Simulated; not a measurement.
# CsAcS2 (NaFeO2 type): from the first guess to the electronic structure

Aim: bring CsAcS2 (NaFeO2 type) to zero pressure, then compute its bands, density of states and charges. The start comes from a prototype table, not from a measured structure.

Computed with an electronic-structure code (DFT PBEsol, scalar-relativistic, plane waves, PAW, unless a step's input says otherwise).

### Step 1. The system as given

Symmetry: R-3m, No. 166, trigonal system. The conventional cell has a = 4.584 Å, b = 4.584 Å, c = 24.962 Å, α = 90.00°, β = 90.00°, γ = 120.00°. Cs (site symmetry -3m) has 6 S at 3.64 Å as nearest neighbours. Ac (site symmetry -3m) is surrounded by 6 S at 3.13 Å. S (site symmetry 3m) has 3 Ac at 3.13 Å and 3 Cs at 3.64 Å as nearest neighbours.

As a file:

```cif
data_structure
_symmetry_space_group_name_H-M 'P 1'
_symmetry_Int_Tables_number 1
_cell_length_a 8.7313
_cell_length_b 8.7313
_cell_length_c 8.7313
_cell_angle_alpha 30.436
_cell_angle_beta 30.436
_cell_angle_gamma 30.436
_cell_volume 151.41
loop_
_atom_site_label
_atom_site_type_symbol
_atom_site_fract_x
_atom_site_fract_y
_atom_site_fract_z
_atom_site_occupancy
Cs1 Cs 0.50000 0.50000 0.50000 1
Ac1 Ac 0.00000 0.00000 0.00000 1
S1 S 0.26670 0.26670 0.26670 1
S2 S 0.73330 0.73330 0.73330 1
```

### Step 2. The first run (PBEsol, 6×6×6 mesh)

Contents of input.yaml:

```yaml
crystal:
  lattice:
    - [2.2919267382, 1.3232445192, 8.320568654]
    - [-2.2919267382, 1.3232445192, 8.320568654]
    - [0.0, -2.6464890386, 8.320568654]
  atoms:
    - { symbol: Cs, position: [0.5, 0.5, 0.5] }
    - { symbol: Ac, position: [0.0, 0.0, 0.0] }
    - { symbol: S, position: [0.2667, 0.2667, 0.2667] }
    - { symbol: S, position: [0.7333, 0.7333, 0.7333] }
basis:
  ecutwfc: 600
  ecutrho_ratio: 5
kpoints:
  mp_grid: { grid: [6, 6, 6] }
hamiltonian:
  xc: pbesol
scf:
  occupations: { method: gaussian, width: 0.05 }
output:
  forces: true
  stress: true
  eigenvalues: true
```

The program printed, cut to the lines that bear on the results:

```text
Warning: RAYON_NUM_THREADS=4 ignored (pool sized by the plan → 4); use --threads N
[...]
Pseudopotentials: kind: paw
Pseudopotential: Cs, paw, valence charge 9, recommended cutoff 420 eV (normal), Cs.paw
Pseudopotential: Ac, paw, valence charge 21, recommended cutoff 590 eV (normal), Ac.paw
Pseudopotential: S, paw, valence charge 6, recommended cutoff 420 eV (normal), S.paw
Functional definition: PBEsol
[...]
Crystal: 4 atoms, lattice volume = 151.407 Å³
Basis set: ecut = 600 eV, 5061 PW (Γ), FFT grids on a1−a3, a2−a3, a3, exchange–correlation on 90×90×160 points (8 copies of the dense FFT grid, shifted against one another)
Bands: 26, of which v1, the nominal top of the filled ones, is band 21 counted from 1 (20 counted from 0)
[...]
SCF converged after 8 iterations
Free energy (F): -23221.245722 eV
[...]
E sigma→0 (E₀):  -23221.245722 eV
Fermi energy:    6.427712 eV
[...]
--- Forces (eV/Å), atoms counted from 1 ---
  atom   1  Cs    -0.00000000     0.00000000     0.00000000
  atom   2  Ac     0.00000000     0.00000000     0.00000000
  atom   3  S      0.00000000    -0.00000000     0.68677508
  atom   4  S      0.00000000     0.00000000    -0.68677508
[...]
--- Stress (GPa, compression-positive) ---
       -4.347999       0.000000       0.000000
        0.000000      -4.347999      -0.000000
        0.000000      -0.000000      -4.261292
  P = ⅓ Tr σ = -4.3191 GPa (-43.191 kbar)
--- Band table (eV; the first three rows and the last of 32) ---
[... band rows left out ...]
[...]
```

It took 7.7 s on 4 threads of an x86-64 CPU, shared host; peak memory 0.93 GiB.

In short: volume 37.852 Å³/atom, pressure -4.32 GPa, mesh gap 2.58 eV.

### Step 3. Shape and atoms relaxed at this volume (PBEsol, 6×6×6 mesh)

input.yaml, as its differences from that of step 2:

```diff
@@ -23 +23,5 @@
   eigenvalues: true
+relax:
+  f_tol: 0.04
+  max_steps: 40
+  cell: { stress_tol: 0.4, fix: [volume] }
```

The program printed:

```text
Warning: RAYON_NUM_THREADS=4 ignored (pool sized by the plan → 4); use --threads N
basis.fft_grid_basis auto: the FFT boxes are laid along the combinations [[1, 0, -1], [0, 1, -1], [0, 0, 1]] of the cell's own vectors, 4.584, 4.584 and 8.731 Å long. The dense box has 45×45×80 points. Along the cell's own vectors, as sized, it would have 80×80×80, 3.16 times as many. Of the 12 symmetry operations that the crystal satisfies within crystal.symmetry.tolerance (time reversal apart; of a slab, those that keep its plane) the dense box along the cell's own vectors carries 12, and the one as laid loses 8 of those. basis.fft_grid_basis: typed keeps the cell's own vectors: state it where this run's energies or levels are differenced outside the engine with another run's, or held beside a run that keeps those vectors.
Engine: dft, x86_64-unknown-linux-gnu
Pseudopotentials: kind: paw
Pseudopotential: Cs, paw, valence charge 9, recommended cutoff 420 eV (normal), Cs.paw
Pseudopotential: Ac, paw, valence charge 21, recommended cutoff 590 eV (normal), Ac.paw
Pseudopotential: S, paw, valence charge 6, recommended cutoff 420 eV (normal), S.paw
Functional definition: PBEsol
  exchange = pbesol_x
  correlation = pbesol_c
Crystal: 4 atoms, lattice volume = 151.407 Å³
Basis set: ecut = 600 eV, 5061 PW (Γ), FFT grids on a1−a3, a2−a3, a3, exchange–correlation on 90×90×160 points (8 copies of the dense FFT grid, shifted against one another)
Bands: 26, of which v1, the nominal top of the filled ones, is band 21 counted from 1 (20 counted from 0)
Symmetry: 12 space group operations
Space group: R-3m (ITA 166), of the structure as read, at distance tolerance 5.3e-5 Å
k-points: 32 of 216
Non-local potential: Cs, projectors of the file, l = 0: 3, l = 1: 2, l = 2: 2, l = 3: 2
Non-local potential: Ac, projectors of the file, l = 0: 3, l = 1: 3, l = 2: 3, l = 3: 3
Non-local potential: S, projectors of the file, l = 0: 2, l = 1: 2, l = 2: 2
PAW form: soft (Blöchl's): semilocal exchange-correlation on the pseudo side does not see the compensation charge
PAW frozen core: Cs, regenerated for the run's functional, and the local potential with it (the file was generated under x = pbe(κ = 0.804, μ = 0.2195149727645171), c = pbe(β = 0.06672455060314922))
PAW frozen core: Ac, regenerated for the run's functional, and the local potential with it (the file was generated under x = pbe(κ = 0.804, μ = 0.2195149727645171), c = pbe(β = 0.06672455060314922))
PAW frozen core: S, regenerated for the run's functional, and the local potential with it (the file was generated under x = pbe(κ = 0.804, μ = 0.2195149727645171), c = pbe(β = 0.06672455060314922))
PAW one-centre angular grid: Cs, 194 points (default); XC on 64 Gauss nodes
PAW one-centre angular grid: Ac, 590 points (default); XC on 64 Gauss nodes
PAW one-centre angular grid: S, 110 points (default); XC on 64 Gauss nodes
Initial density: superposition of atomic densities (chi_scale 0.1, normalization cell, long waves kept (reshape's long-wave potential 0.07 eV rms))
Initial wavefunctions: pseudopotential atomic-orbital guess
Functional: x = pbesol(κ = 0.804, μ = 0.12345679012345678), c = pbesol(β = 0.046)
SCF iter   1: F=—  HF=-23221.488538 eV  |F-HF|=—  |Δ(HF+E_count)|=         —  Δρ=2.17e-2  dr2=9.76e-1  ethr=3.10e-3  ⟨swp⟩=14.5  Hψ=5911  notcnv=0
preconditioner: auto → Resta (q_TF=auto, 2.203 Å⁻¹)  ε∞=3.3  [insulator: Δε(μ)=2.299 eV  Ē_g=10.638 eV  σ=0.050 eV  W_gap=1.00  n_scr=28 (ndim 8)  ℏωp=16.0 eV  f_vac=0.000  D(μ)=0.00/eV (n_scr^D=0)  ε∞_Penn≈3.3]
SCF iter   2: F=—  HF=-23221.266489 eV  |F-HF|=—  |Δ(HF+E_count)|=   2.22e-1  Δρ=1.07e-2  dr2=2.54e-1  ethr=2.32e-3  ⟨swp⟩=4.2  Hψ=1732  notcnv=0  defer=32
SCF iter   3: F=—  HF=-23221.235381 eV  |F-HF|=—  |Δ(HF+E_count)|=   3.11e-2  Δρ=3.42e-3  dr2=2.37e-2  ethr=6.04e-4  ⟨swp⟩=3.6  Hψ=1435  notcnv=0  defer=32
SCF iter   4: F=—  HF=-23221.243335 eV  |F-HF|=—  |Δ(HF+E_count)|=   7.95e-3  Δρ=8.68e-4  dr2=1.78e-3  ethr=5.65e-5  ⟨swp⟩=2.5  Hψ=1682  notcnv=0  defer=32
SCF iter   5: F=—  HF=-23221.245427 eV  |F-HF|=—  |Δ(HF+E_count)|=   2.09e-3  Δρ=2.09e-4  dr2=1.04e-4  ethr=4.23e-6  ⟨swp⟩=2.0  Hψ=1206  notcnv=0  defer=32
SCF iter   6: F=—  HF=-23221.245606 eV  |F-HF|=—  |Δ(HF+E_count)|=   1.79e-4  Δρ=5.63e-5  dr2=7.42e-6  ethr=2.49e-7  ⟨swp⟩=2.0  Hψ=1287  notcnv=0  defer=32
SCF iter   7: F=—  HF=-23221.245721 eV  |F-HF|=—  |Δ(HF+E_count)|=   1.16e-4  Δρ=1.65e-5  dr2=1.05e-6  ethr=1.77e-8  ⟨swp⟩=2.0  Hψ=1182  notcnv=0  defer=32
SCF iter   8: F=-23221.245722 eV  HF=-23221.245722 eV  |F-HF|=3.91e-8  |Δ(HF+E_count)|=   1.24e-6  Δρ=4.40e-6  dr2=5.11e-8  ethr=2.38e-10  ⟨swp⟩=14.8  Hψ=6096  notcnv=0
SCF 1 converged in 8 iterations: F = -23221.245722 eV  dr2 = 5.11e-8
relax step   1: F+E_penalty+E_count = -23221.24572248 eV  Δ(F+E_penalty+E_count) = +0.000e0 eV  max|allowed force component| = 6.868e-1 eV/Å  Δτ_max = 0.0000 Å  P = -4.319 GPa  Ω = 151.407 Å³  fix = [volume]  reactions: volume -4.319 GPa  (8 SCF iters, dr2 threshold 1.00e-7 eV, accepted)
[... 12 lines left out ...]
relax step   2: F+E_penalty+E_count = -23221.32131631 eV  Δ(F+E_penalty+E_count) = -7.559e-2 eV  max|allowed force component| = 2.570e-1 eV/Å  Δτ_max = 0.1953 Å  P = -2.828 GPa  Ω = 151.407 Å³  energy of the carried Pulay correction = -1.031e-18 eV  fix = [volume]  reactions: volume -2.828 GPa  (6 SCF iters, dr2 threshold 4.00e-7 eV, accepted)
[... 8 lines left out ...]
relax step   3: F+E_penalty+E_count = -23221.34235003 eV  Δ(F+E_penalty+E_count) = -2.103e-2 eV  max|allowed force component| = 4.865e-3 eV/Å  Δτ_max = 0.0536 Å  P = -3.208 GPa  Ω = 151.407 Å³  energy of the carried Pulay correction = +7.578e-17 eV  fix = [volume]  reactions: volume -3.208 GPa  (5 SCF iters, dr2 threshold 4.00e-7 eV, accepted)
[... 8 lines left out ...]
relax step   4: F+E_penalty+E_count = -23221.34234992 eV  Δ(F+E_penalty+E_count) = +1.083e-7 eV  max|allowed force component| = 4.798e-3 eV/Å  Δτ_max = 0.0000 Å  P = -3.208 GPa  Ω = 151.407 Å³  fix = [volume]  reactions: volume -3.208 GPa  stress off target by 2.41e-1 GPa on what of the cell is left free  SCF on the basis re-selected at this cell (its energy is not comparable with the rows above)  (4 SCF iters)
basis re-selected at this cell: Δ(F+E_penalty+E_count) = +1.083e-7 eV, ΔP = +0.000 GPa vs the last step (what re-selecting the basis moved, of the pressure what is left beyond the Pulay correction that the steps carried, after the strain that the cell walked since its last selection, with what the two solves' SCF thresholds leave and, on support functions, any second-order correction that the steps lacked; it is no measure of the basis error at this ecutwfc). This SCF's stress stands 2.41e-1 GPa from its target on what of the cell is left free (relax.cell.stress_tol is 4.00e-1 GPa) and its largest allowed force component is 4.80e-3 eV/Å (relax.f_tol is 4.00e-2 eV/Å): within both
SCF converged after 4 iterations
Free energy (F): -23221.342350 eV
Harris-Foulkes:  -23221.342350 eV  (|F-HF|=8.13e-9)
Internal energy: -23221.342350 eV  (E = F + TS)
E sigma→0 (E₀):  -23221.342350 eV
Fermi energy:    6.548140 eV
--- Per-component energies (eV) ---
  E_band       = -789.878657
  E_kinetic    = 750.375269
  E_local      = -5137.958727  (includes V_loc(G=0)·N_el)
  E_nonlocal   = 721.758819
  E_hartree    = 1934.698390
  E_xc         = -978.718962
  E_vxc        = -524.614180  (∫ρ·V_xc dr)
  E_paw        = -17630.722898  (= ΣΔE_a)
  E_vpaw       = -468.838230  (= ΣTr[D̂ρ^β])
  E_aug_tail   = 0.000648  (compensation charges beyond the density's cutoff)
  E_ewald      = -2881.280755
  E_core_change = 0.505868  (= ΣΔE_core)
  E_smearing   = -0.000000  (= −TS)
  E_closure    = 0.000000  (closes the sum)
  Σ components = -23221.342350   (vs F -23221.342350, Δ=0.00e0)
--- Forces (eV/Å), atoms counted from 1 ---
  atom   1  Cs    -0.00000000     0.00000000     0.00000000
  atom   2  Ac    -0.00000000     0.00000000     0.00000000
  atom   3  S     -0.00000000     0.00000000    -0.00479834
  atom   4  S      0.00000000    -0.00000000     0.00479834
  max |Σ_I F_I| component: 8.67e-19 eV/Å
--- Stress (GPa, compression-positive) ---
       -3.328873       0.000000      -0.000000
        0.000000      -3.328873      -0.000000
       -0.000000      -0.000000      -2.966940
  P = ⅓ Tr σ = -3.2082 GPa (-32.082 kbar)
--- Band table (eV; the first three rows and the last of 32) ---
  k-point 0: bands = ["-67.4130", "-67.4009", "-67.4009", "-67.3764", "-67.3764", "-28.2568", "-15.5856", "-8.3405", "-7.8355", "-7.8355", "-5.1451", "-4.4052", "-2.2019", "-2.2019", "-2.1937", "3.4054", "3.9561", "3.9561", "5.0902", "5.2154", "5.2154", "8.0688", "9.0885", "9.2260", "9.2260", "10.5103"]
[... 3 lines left out ...]
--- Relaxed structure (3 steps of the walk, 3 accepted, 1 SCFs on fresh bases) ---
  F+E_penalty+E_count = -23221.34234992 eV   max|allowed force component| = 4.798e-3 eV/Å   (the final SCF, on the basis selected at the relaxed cell)
  cell:  # Å, volume = 151.4067 Å³
    - [2.2929027751267954, 1.323808034411791, 8.313486405411016]
    - [-2.2929027751267954, 1.323808034411791, 8.313486405411016]
    - [-9.973605288803282e-34, -2.6476160689234947, 8.313486405395103]
  atoms:
    - { symbol: Cs, position: [0.5, 0.5, 0.5000000000000001] }
    - { symbol: Ac, position: [6.949538939689218e-20, 6.949538939689212e-20, 6.949538941334328e-20] }
    - { symbol: S, position: [0.27237818342137277, 0.27237818342137277, 0.2723781834213728] }
    - { symbol: S, position: [0.7276218165786271, 0.7276218165786271, 0.7276218165786272] }
```

It took 28 s on 4 threads of an x86-64 CPU, shared host; peak memory 0.98 GiB.

Relaxation path:

| step | energy from step 1 (meV/atom) | largest force component (eV/Å) | pressure (GPa) | volume (Å³/atom) |
| --- | --- | --- | --- | --- |
| 1 | 0.0 | 0.687 | -4.32 | 37.852 |
| 2 | -18.9 | 0.257 | -2.83 | 37.852 |
| 3 | -24.2 | 0.005 | -3.21 | 37.852 |
| 4 | -24.2 | 0.005 | -3.21 | 37.852 |

Step 1 is the start. Step 4 repeats the geometry before it on a plane-wave basis chosen anew for the final cell, which leaves the energy as it was.

Read off: volume 37.852 Å³/atom, pressure -3.21 GPa, mesh gap 2.67 eV.

(Part 1 of 4 ends here.)
